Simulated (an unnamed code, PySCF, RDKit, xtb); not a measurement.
# AuPBrF3: ranking a sample of isomers

A sample of isomers of AuPBrF3 is drawn. Aim: find which of them has the lowest free energy at 298.15 K, then its properties. The sample is small against all isomers, and the most stable one of this formula need not be in it. One structure proposed beforehand is put among the starts (marked given), to see whether the search confirms or beats it.

The funnel: GFN2-xTB relaxations, single points with a density functional, relaxations at PBE0-D4/def2-SVP, harmonic vibrations (at GFN2-xTB), and a last energy at a higher level. All values are calculated.

1 further run of the same task is left out (set aside as unsound or not needed).

## (1) Drawing up candidates

Isomers were drawn by moving bonds and hydrogen atoms under normal valences; this is a sample, not all of them. O–O, O–halogen and N–halogen bonds and N–N–N chains are not drawn. That gives 1 candidate.

| label | SMILES | spin |
| --- | --- | --- |
| c298 | F[P+](F)(F)[Au-][Br] | singlet |

Candidates are built by distance geometry, with a force field where one applies, in up to four conformers (letters a to d). 6 more come from a given structure, shaken or with two atoms exchanged.

## (2) First filter: tight binding

All 10 starts are relaxed the same way. One of them, c896 (given structure shaken), in full:

File start.xyz:

```xyz
6
c896
Au    -0.627292     0.598423    -0.380910
Br    -2.369019     2.907571    -0.716870
F      1.048355    -0.995126     1.761066
F      0.143336    -2.346544    -0.422783
F      1.802495    -0.989668    -0.453497
P      0.399808    -0.387425    -0.057541
```

Started as:

```bash
$ xtb start.xyz --gfn 2 --opt
```

The log of the run, shortened:

```text
* xtb version 6.7.1
[...]
          :  # basis functions                  42          :
[...]
          :  # electrons                        44          :
[...]
          :  Hamiltonian                  GFN2-xTB          :
[...]
          :  net charge                          0          :
          :  unpaired electrons                  0          :
[...]
   *** convergence criteria satisfied after 16 iterations ***
[...]
   *** GEOMETRY OPTIMIZATION CONVERGED AFTER 16 ITERATIONS ***
[...]
   *** convergence criteria satisfied after 3 iterations ***
[...]
         ::                     SUMMARY                     ::
         :::::::::::::::::::::::::::::::::::::::::::::::::::::
         :: total energy             -24.843142762594 Eh    ::
         :: gradient norm              0.000353975245 Eh/a0 ::
         :: HOMO-LUMO gap              2.878382808225 eV    ::
         ::.................................................::
         :: SCC energy               -24.881693047641 Eh    ::
         :: -> isotropic ES            0.080178739360 Eh    ::
         :: -> anisotropic ES          0.008172176428 Eh    ::
         :: -> anisotropic XC         -0.012226927312 Eh    ::
         :: -> dispersion             -0.004961070161 Eh    ::
         :: repulsion energy           0.038550285047 Eh    ::
         :: add. restraining           0.000000000000 Eh    ::
         :: total charge              -0.000000000000 e     ::
         :::::::::::::::::::::::::::::::::::::::::::::::::::::
[...]
        22        2.0000           -0.3805934             -10.3565 (HOMO)
        23                         -0.2748147              -7.4781 (LUMO)
[...]
     #   Z          covCN         q      C6AA      α(0)
     1  79          1.838     0.283   271.758    31.579
     2  35          0.913    -0.421   196.948    22.627
     3   9          0.740    -0.126    10.504     3.828
     4   9          0.740    -0.127    10.511     3.829
     5   9          0.740    -0.126    10.506     3.828
     6  15          3.145     0.517   139.260    21.199
[...]
     #   Z sym  total        # sym  WBO       # sym  WBO       # sym  WBO
 ---------------------------------------------------------------------------
     1  79      1.517 --     2      0.834     6      0.617
     2  35      0.906 --     1      0.834
     3   9      1.378 --     6      1.273
     4   9      1.378 --     6      1.274
     5   9      1.377 --     6      1.272
     6  15      4.509 --     4      1.274     3      1.273     5      1.272
                             1      0.617
 ---------------------------------------------------------------------------
[...]
molecular dipole:
                 x           y           z       tot (Debye)
 q only:        1.169      -1.412       0.372
   full:        2.018      -2.461       0.640       8.251
molecular quadrupole (traceless):
[...]
          | TOTAL ENERGY              -24.843142762594 Eh   |
          | GRADIENT NORM               0.000353975245 Eh/α |
          | HOMO-LUMO GAP               2.878382808225 eV   |
           -------------------------------------------------
[...]
```

## (3) What the search left

10 of the 10 relaxations converged; 8 ended on a minimum already found. 2 distinct structures remain:

| label | start | SMILES after | spin | energy (kcal/mol) | note |
| --- | --- | --- | --- | --- | --- |
| c202 | altered | [F][P]([F])([F])[Au][Br] ‡ | singlet | 0.0 |  |
| c622 | altered | [Br].[F][P]([F])([F])[Au] ‡ | triplet | 65.4 | loosely bound |

‡ marks the bonded skeleton alone, with all bonds drawn single: no Lewis structure was assigned that passes a check against the bond lengths.

GFN2-xTB has no spin polarisation, so it can't rank spin states and is rough for open shells.

## (4) Screening with a density functional

A choice of the minima (the low ones first, few conformers of a pattern, up to a cap) and the lowest that fell apart get a single point at r2SCAN-D4/def2-SVP on the tight-binding geometry. The lowest singlets are also tried as triplets at the same geometry (label ending in t). The first, c202:

File input.yaml:

```yaml
crystal:
  periodic: [false, false, false]
  atoms:
    - {symbol: Au, position_ang: [-0.910826, 1.160538, -0.390837]}
    - {symbol: Br, position_ang: [-2.302016, 2.994737, -0.774911]}
    - {symbol: F, position_ang: [0.623561, -1.225488, 1.430262]}
    - {symbol: F, position_ang: [0.169429, -2.011803, -0.723754]}
    - {symbol: F, position_ang: [1.980571, -0.579128, -0.359900]}
    - {symbol: P, position_ang: [0.443208, -0.629844, -0.017817]}
basis:
  gaussian: {orbitals: def2-SVP}
total_charge: 0
hamiltonian: {xc: r2scan, dispersion: d4}
scf: {lower_state_search: off}
output: {orbitals: {seedname: orbitals}}
```

Started as:

```bash
$ dft run input.yaml --threads 2 --pin off --max-ram 5220MiB --events-out events.jsonl --progress --plain --runs-dir runs
```

The log of the run, shortened:

```text
Warning: RAYON_NUM_THREADS=2 ignored (pool sized by the plan → 2); use --threads N
Functional definition: r2SCAN
  name "r2SCAN"
[...]
1316 factors; their error is unknown
[...]
mean field -91163.15728920 eV, -3350.1842377708 hartree, gradient 4.0e-6 eV, S^2 0.000000; 0 other end points of the search recorded, 0 dependent functions left out
reference -91163.15730002 eV, -3350.1842381683 hartree; 48, 48 occupied and 76, 76 virtual orbitals, 1316 factors
Total energy: -91163.20121607 eV, -3350.1858520533 hartree
Checks for a lower state left out: stability, starts, cluster_reference, orbital_swaps, neighbouring_geometries, increment
```

Wall time 2.3 s (2 threads of Arm Neoverse V2, shared host); peak memory 0.16 GiB.

Relative energies in kcal/mol, each column from its lowest structure that stays in one piece:

| label | SMILES | spin | GFN2-xTB | r2SCAN-D4/def2-SVP |
| --- | --- | --- | --- | --- |
| c202 | [F][P]([F])([F])[Au][Br] ‡ | singlet | 0.0 | 0.0 |
| c622 | [Br].[F][P]([F])([F])[Au] ‡ | triplet | 65.4 | 78.8 |
| c202t | [F][P]([F])([F])[Au][Br] ‡ | triplet | – | 116.0 |

‡ marks the bonded skeleton alone, with all bonds drawn single: no Lewis structure was assigned that passes a check against the bond lengths.

## (5) Refinement at PBE0-D4/def2-SVP

3 candidates are relaxed at PBE0-D4/def2-SVP (chosen among the lowest in one piece, with other spins of them). The first, c202:

Edit input.yaml of step 4 so:

```diff
@@ -10,6 +10,10 @@
 basis:
-  gaussian: {orbitals: def2-SVP}
-total_charge: 0
-hamiltonian: {xc: r2scan, dispersion: d4}
-scf: {lower_state_search: off}
-output: {orbitals: {seedname: orbitals}}
+  gaussian:
+    orbitals: def2-SVP
+hamiltonian:
+  xc: pbe0
+  dispersion: d4
+scf:
+  lower_state_search: "off"
+relax:
+  f_tol: 0.006
```

Started as:

```bash
$ dft run input.yaml --threads 2 --pin off --max-ram 5220MiB --events-out events.jsonl --progress --plain --runs-dir runs
```

The log of the run, shortened:

```text
Warning: RAYON_NUM_THREADS=2 ignored (pool sized by the plan → 2); use --threads N
[...]
Functional definition: PBE0
  name "PBE0"
[...]
1288 factors; integrals over basis functions are off by at most 2.9e-4 eV
[...]
mean field -91146.23936102 eV, -3349.5625153773 hartree, gradient 3.1e-6 eV, S^2 0.000000; 0 other end points of the search recorded, 0 dependent functions left out
[...]
reference -91146.23938790 eV, -3349.5625163655 hartree; 48, 48 occupied and 76, 76 virtual orbitals, 1288 factors
relax step   1: F+E_penalty+E_count = -91146.40451609 eV  Δ(F+E_penalty+E_count) = +0.000e0 eV  max|allowed force component| = 1.173e0 eV/Å  Δτ_max = 0.0000 Å  (16 SCF iters, accepted)
[...]
relax step   5: F+E_penalty+E_count = -91146.53411653 eV  Δ(F+E_penalty+E_count) = -1.525e-3 eV  max|allowed force component| = 6.118e-3 eV/Å  Δτ_max = 0.0079 Å  (21 SCF iters, accepted)
[...]
relax step   6: F+E_penalty+E_count = -91146.53412257 eV  Δ(F+E_penalty+E_count) = -6.032e-6 eV  max|allowed force component| = 1.180e-3 eV/Å  Δτ_max = 0.0010 Å  (14 SCF iters, accepted)
Total energy: -91146.53414991 eV, -3349.5733486693 hartree
Atom 0 at    -0.857244     1.087564    -0.376251 Å, force     0.000362     0.000832    -0.000135 eV/Å
Atom 1 at    -2.273490     2.961469    -0.767036 Å, force     0.000216    -0.000333     0.000107 eV/Å
Atom 2 at     0.584818    -1.182908     1.456113 Å, force     0.000052     0.000211     0.000256 eV/Å
Atom 3 at     0.121404    -1.993015    -0.753594 Å, force     0.000254    -0.000248    -0.000143 eV/Å
Atom 4 at     1.974981    -0.516628    -0.381607 Å, force    -0.000132     0.000718    -0.000212 eV/Å
Atom 5 at     0.453457    -0.647470    -0.014582 Å, force    -0.000753    -0.001180     0.000128 eV/Å
Dipole moment:     0.511347    -0.676415     0.141058 e Å
Checks for a lower state left out: stability, starts, cluster_reference, orbital_swaps, neighbouring_geometries, increment
```

Wall time 18 s (2 threads of Arm Neoverse V2, shared host); peak memory 0.29 GiB.

Energy change by step (eV): 0.0000, -0.1119, -0.1281, -0.1266, -0.1296, -0.1296.

After the run. Bond lengths: Au1–Br2 2.381 Å, Au1–P6 2.204 Å, F3–P6 1.571 Å, F4–P6 1.571 Å, F5–P6 1.571 Å. Angles: Br2–Au1–P6 180.0°, Au1–P6–F3 118.1°, Au1–P6–F4 118.1°, Au1–P6–F5 118.2°, F3–P6–F4 99.6°, F3–P6–F5 99.6°, F4–P6–F5 99.6°.

## (6) The relaxed candidates

| label | spin | r2SCAN-D4/def2-SVP (kcal/mol) | PBE0-D4/def2-SVP, relaxed (kcal/mol) | time | note |
| --- | --- | --- | --- | --- | --- |
| c202 | singlet | 0.0 | 0.0 | 18 s |  |
| c622 | triplet | 78.8 | 74.8 | 83 s | rearranged to [F][P]([F])([F])[Au][Br] ‡ |
| c202t | triplet | 116.0 | 74.8 | 4.7 min | same minimum as c622 |

‡ marks the bonded skeleton alone, with all bonds drawn single: no Lewis structure was assigned that passes a check against the bond lengths.

c202: Bond lengths: Au1–Br2 2.381 Å, Au1–P6 2.204 Å, F3–P6 1.571 Å, F4–P6 1.571 Å, F5–P6 1.571 Å. Angles: Br2–Au1–P6 180.0°, Au1–P6–F3 118.1°, Au1–P6–F4 118.1°, Au1–P6–F5 118.2°, F3–P6–F4 99.6°, F3–P6–F5 99.6°, F4–P6–F5 99.6°.

c622: Bond lengths: Au1–Br2 2.671 Å, Au1–P6 2.422 Å, F3–P6 1.587 Å, F4–P6 1.588 Å, F5–P6 1.576 Å. Angles: Br2–Au1–P6 67.8°, Au1–P6–F3 147.0°, Au1–P6–F4 103.6°, Au1–P6–F5 102.4°, F3–P6–F4 97.4°, F3–P6–F5 99.2°, F4–P6–F5 98.7°.

c202t: Bond lengths: Au1–Br2 2.671 Å, Au1–P6 2.421 Å, F3–P6 1.588 Å, F4–P6 1.576 Å, F5–P6 1.587 Å. Angles: Br2–Au1–P6 67.8°, Au1–P6–F3 103.6°, Au1–P6–F4 102.3°, Au1–P6–F5 147.1°, F3–P6–F4 98.7°, F3–P6–F5 97.4°, F4–P6–F5 99.2°.

## (7) Harmonic analysis of the finalists

The lowest few in one piece go on as finalists. In this search the thermal terms come from GFN2-xTB at its own nearest minimum. The first, c202:

File start.xyz:

```xyz
6
c202
Au    -0.857244     1.087564    -0.376251
Br    -2.273490     2.961469    -0.767036
F      0.584818    -1.182908     1.456113
F      0.121404    -1.993015    -0.753594
F      1.974981    -0.516628    -0.381607
P      0.453457    -0.647470    -0.014582
```

Started as:

```bash
$ xtb start.xyz --gfn 2 --ohess tight
```

The log of the run, shortened:

```text
* xtb version 6.7.1
[...]
          :  # basis functions                  42          :
[...]
          :  # electrons                        44          :
[...]
          :  Hamiltonian                  GFN2-xTB          :
[...]
          :  net charge                          0          :
          :  unpaired electrons                  0          :
[...]
   *** convergence criteria satisfied after 13 iterations ***
[...]
   *** GEOMETRY OPTIMIZATION CONVERGED AFTER 6 ITERATIONS ***
[...]
   *** convergence criteria satisfied after 3 iterations ***
[...]
         ::                     SUMMARY                     ::
         :::::::::::::::::::::::::::::::::::::::::::::::::::::
         :: total energy             -24.843150187060 Eh    ::
         :: gradient norm              0.000117247399 Eh/a0 ::
         :: HOMO-LUMO gap              2.882671378923 eV    ::
         ::.................................................::
         :: SCC energy               -24.881738405142 Eh    ::
         :: -> isotropic ES            0.080216709239 Eh    ::
         :: -> anisotropic ES          0.008178904627 Eh    ::
         :: -> anisotropic XC         -0.012227237577 Eh    ::
         :: -> dispersion             -0.004961035183 Eh    ::
         :: repulsion energy           0.038588218082 Eh    ::
         :: add. restraining           0.000000000000 Eh    ::
         :: total charge              -0.000000000000 e     ::
         :::::::::::::::::::::::::::::::::::::::::::::::::::::
[...]
        22        2.0000           -0.3805609             -10.3556 (HOMO)
        23                         -0.2746246              -7.4729 (LUMO)
[...]
     #   Z          covCN         q      C6AA      α(0)
     1  79          1.838     0.283   271.755    31.579
     2  35          0.913    -0.421   196.954    22.628
     3   9          0.740    -0.126    10.507     3.828
     4   9          0.740    -0.126    10.507     3.828
     5   9          0.740    -0.126    10.507     3.828
     6  15          3.145     0.517   139.256    21.198
[...]
          | TOTAL ENERGY              -24.843150187060 Eh   |
          | TOTAL ENTHALPY            -24.824339053178 Eh   |
          | TOTAL FREE ENERGY         -24.869771602317 Eh   |
          | GRADIENT NORM               0.000117133520 Eh/α |
[...]
```

## (8) Zero-point energy and free-energy terms

As xtb prints them, at 298.15 K, with its own treatment of low modes:

| label | SMILES | spin | lowest mode (cm⁻¹) | zero-point (kcal/mol) | G − E (kcal/mol) |
| --- | --- | --- | --- | --- | --- |
| c202 | [F][P]([F])([F])[Au][Br] ‡ | singlet | 30 | 5.9 | -16.7 |
| c622 | [F][P]([F])([F])[Au][Br] ‡ | triplet | 56 | 5.4 | -18.1 |

‡ marks the bonded skeleton alone, with all bonds drawn single: no Lewis structure was assigned that passes a check against the bond lengths.

## (9) The final energy

Single points at CCSD(T)/def2-SVP + MP2/def2-TZVPP - MP2/def2-SVP on the refined geometries decide the order.

c202, CCSD(T)/def2-SVP:

File input.yaml:

```yaml
crystal:
  periodic: [false, false, false]
  atoms:
    - {symbol: Au, position_ang: [-0.857244, 1.087564, -0.376251]}
    - {symbol: Br, position_ang: [-2.273490, 2.961469, -0.767036]}
    - {symbol: F, position_ang: [0.584818, -1.182908, 1.456113]}
    - {symbol: F, position_ang: [0.121404, -1.993015, -0.753594]}
    - {symbol: F, position_ang: [1.974981, -0.516628, -0.381607]}
    - {symbol: P, position_ang: [0.453457, -0.647470, -0.014582]}
basis:
  gaussian: {orbitals: def2-SVP}
correlation: {method: ccsd_t, frozen_orbitals: {Au: 0, Br: 9, P: 5, F: 1}}
```

Started as:

```bash
$ dft run input.yaml --threads 2 --pin off --max-ram 5220MiB --events-out events.jsonl --progress --plain --runs-dir runs
```

The log of the run, shortened:

```text
Warning: RAYON_NUM_THREADS=2 ignored (pool sized by the plan → 2); use --threads N
Functional definition: HF
  name "HF"
[...]
1168 factors; integrals over basis functions are off by at most 7.3e-4 eV
[...]
mean field -91042.19477462 eV, -3345.7389473511 hartree, gradient 9.7e-7 eV, S^2 0.000000; 0 other end points of the search recorded, 0 dependent functions left out
17 core orbitals not correlated: weight in the atoms' cores, before any rotation towards them, 1.000 or more for the frozen orbitals, at most 0.000 for the correlated occupied ones
reference -91042.19477462 eV, -3345.7389473511 hartree; 31, 31 occupied and 76, 76 virtual orbitals, 1168 factors
second order -34.85537356 eV of doubles, -0.00000000 eV of singles
cycle   1  -33.09880295 eV  change     1.8e0 eV  update   1.7e-1
[...]
cycle   9  -34.14245477 eV  change    4.3e-5 eV  update   4.9e-5
perturbative correction -0.78322547 eV, -0.0287830051 hartree
Total energy: -91077.12045486 eV, -3347.0224424265 hartree
```

Run time: 39 s. Hardware: 2 threads of Arm Neoverse V2, shared host; peak memory 0.85 GiB.

## (10) c202 at MP2/def2-TZVPP

Edit input.yaml of step 9 so:

```diff
@@ -1 +1,4 @@
+basis:
+  gaussian:
+    orbitals: def2-TZVPP
 crystal:
@@ -9,4 +12,4 @@
     - {symbol: P, position_ang: [0.453457, -0.647470, -0.014582]}
-basis:
-  gaussian: {orbitals: def2-SVP}
-correlation: {method: ccsd_t, frozen_orbitals: {Au: 0, Br: 9, P: 5, F: 1}}
+correlation:
+  method: mp2
+  frozen_orbitals: {Au: 0, Br: 9, P: 5, F: 1}
```

Started as:

```bash
$ dft run input.yaml --threads 2 --pin off --max-ram 5220MiB --events-out events.jsonl --progress --plain --runs-dir runs
```

The log of the run:

```text
Warning: RAYON_NUM_THREADS=2 ignored (pool sized by the plan → 2); use --threads N
[... 2 set-up lines as earlier in the session ...]
  exchange = exact_x
  correlation = 0
1597 factors; integrals over basis functions are off by at most 9.7e-4 eV
mean field evaluation 1: about -91060.5648 eV, gradient 4.8e1 eV
mean field evaluation 2: about -91061.1466 eV, gradient 4.9e1 eV
mean field evaluation 4: about -91065.7063 eV, gradient 4.5e0 eV
mean field evaluation 8: about -91065.7886 eV, gradient 6.1e-1 eV
mean field evaluation 16: about -91065.7899 eV, gradient 1.2e-6 eV
mean field -91065.78992136 eV, -3346.6060530006 hartree, gradient 1.2e-6 eV, S^2 0.000000; 0 other end points of the search recorded, 0 dependent functions left out
17 core orbitals not correlated: weight in the atoms' cores, before any rotation towards them, 1.000 or more for the frozen orbitals, at most 0.000 for the correlated occupied ones
reference -91065.78992136 eV, -3346.6060530006 hartree; 31, 31 occupied and 191, 191 virtual orbitals, 1597 factors
second order -49.26362912 eV of doubles, -0.00000000 eV of singles
Total energy: -91115.05355047 eV, -3348.4164579784 hartree
```

Run time: 6.9 s. Hardware: 2 threads of Arm Neoverse V2, shared host; peak memory 0.67 GiB.

## (11) c622 at CCSD(T)/def2-SVP

File input.yaml:

```yaml
crystal:
  periodic: [false, false, false]
  atoms:
    - {symbol: Au, position_ang: [-0.781372, 0.965298, -1.880087]}
    - {symbol: Br, position_ang: [-1.014055, 2.211782, 0.470313]}
    - {symbol: F, position_ang: [-0.010224, -0.854839, 1.425183]}
    - {symbol: F, position_ang: [0.502004, -1.724433, -0.736275]}
    - {symbol: F, position_ang: [1.623094, 0.249565, 0.041486]}
    - {symbol: P, position_ang: [0.160622, -0.328004, -0.062387]}
basis:
  gaussian: {orbitals: def2-SVP}
magnetization: {spin_polarized: true, initial_magnetization: 2}
correlation: {method: ccsd_t, frozen_orbitals: {Au: 0, Br: 9, P: 5, F: 1}}
scf: {omitted_lower_state_checks: [cluster_reference]}
```

Started as:

```bash
$ dft run input.yaml --threads 2 --pin off --max-ram 5220MiB --events-out events.jsonl --progress --plain --runs-dir runs
```

The log of the run, shortened:

```text
Warning: RAYON_NUM_THREADS=2 ignored (pool sized by the plan → 2); use --threads N
[... 2 set-up lines as earlier in the session ...]
[...]
1175 factors; integrals over basis functions are off by at most 6.3e-4 eV
[...]
mean field -91038.78235837 eV, -3345.6135433672 hartree, gradient 2.4e-6 eV, S^2 2.037775; 8 other end points of the search recorded, 0 dependent functions left out
17 core orbitals not correlated: weight in the atoms' cores, before any rotation towards them, 1.000 or more for the frozen orbitals, at most 0.000 for the correlated occupied ones
reference -91038.78235837 eV, -3345.6135433672 hartree; 32, 30 occupied and 75, 77 virtual orbitals, 1175 factors
second order -34.57250132 eV of doubles, -0.00000000 eV of singles
cycle   1  -32.94543037 eV  change     1.6e0 eV  update   1.6e-1
[...]
cycle  13  -34.01608711 eV  change    2.7e-5 eV  update   2.8e-5
perturbative correction -0.81313141 eV, -0.0298820283 hartree
Total energy: -91073.61157689 eV, -3346.8934935397 hartree
Checks for a lower state left out: cluster_reference
```

Wall time 3.4 min (2 threads of Arm Neoverse V2, shared host); peak memory 2.3 GiB.

## (12) The ranking

Energies in kcal/mol from c202; G adds the thermal terms to the CCSD(T)/def2-SVP + MP2/def2-TZVPP - MP2/def2-SVP energy.

| label | SMILES | spin | PBE0-D4/def2-SVP | HF/def2-SVP | MP2/def2-SVP | CCSD(T)/def2-SVP + MP2/def2-TZVPP - MP2/def2-SVP | G | share at equilibrium | T1 |
| --- | --- | --- | --- | --- | --- | --- | --- | --- | --- |
| c202 | [F][P]([F])([F])[Au][Br] ‡ | singlet | 0.0 | 0.0 | 0.0 | 0.0 | 0.0 | 100.0 % | 0.015 |
| c622 | [F][P]([F])([F])[Au][Br] ‡ | triplet | 74.8 | 78.7 | 85.2 | 86.4 | 85.0 | < 0.1 % | 0.017 |

‡ marks the bonded skeleton alone, with all bonds drawn single: no Lewis structure was assigned that passes a check against the bond lengths.

Lowest found: c202, `[F][P]([F])([F])[Au][Br]` ‡, a singlet. Bond lengths: Au1–Br2 2.381 Å, Au1–P6 2.204 Å, F3–P6 1.571 Å, F4–P6 1.571 Å, F5–P6 1.571 Å. Angles: Br2–Au1–P6 180.0°, Au1–P6–F3 118.1°, Au1–P6–F4 118.1°, Au1–P6–F5 118.2°, F3–P6–F4 99.6°, F3–P6–F5 99.6°, F4–P6–F5 99.6°.

```xyz
6

Au   -0.8572    1.0876   -0.3763
Br   -2.2735    2.9615   -0.7670
F     0.5848   -1.1829    1.4561
F     0.1214   -1.9930   -0.7536
F     1.9750   -0.5166   -0.3816
P     0.4535   -0.6475   -0.0146
```

‡ marks the bonded skeleton alone, with all bonds drawn single: no Lewis structure was assigned that passes a check against the bond lengths.

(Part 1 of 2 ends here.)
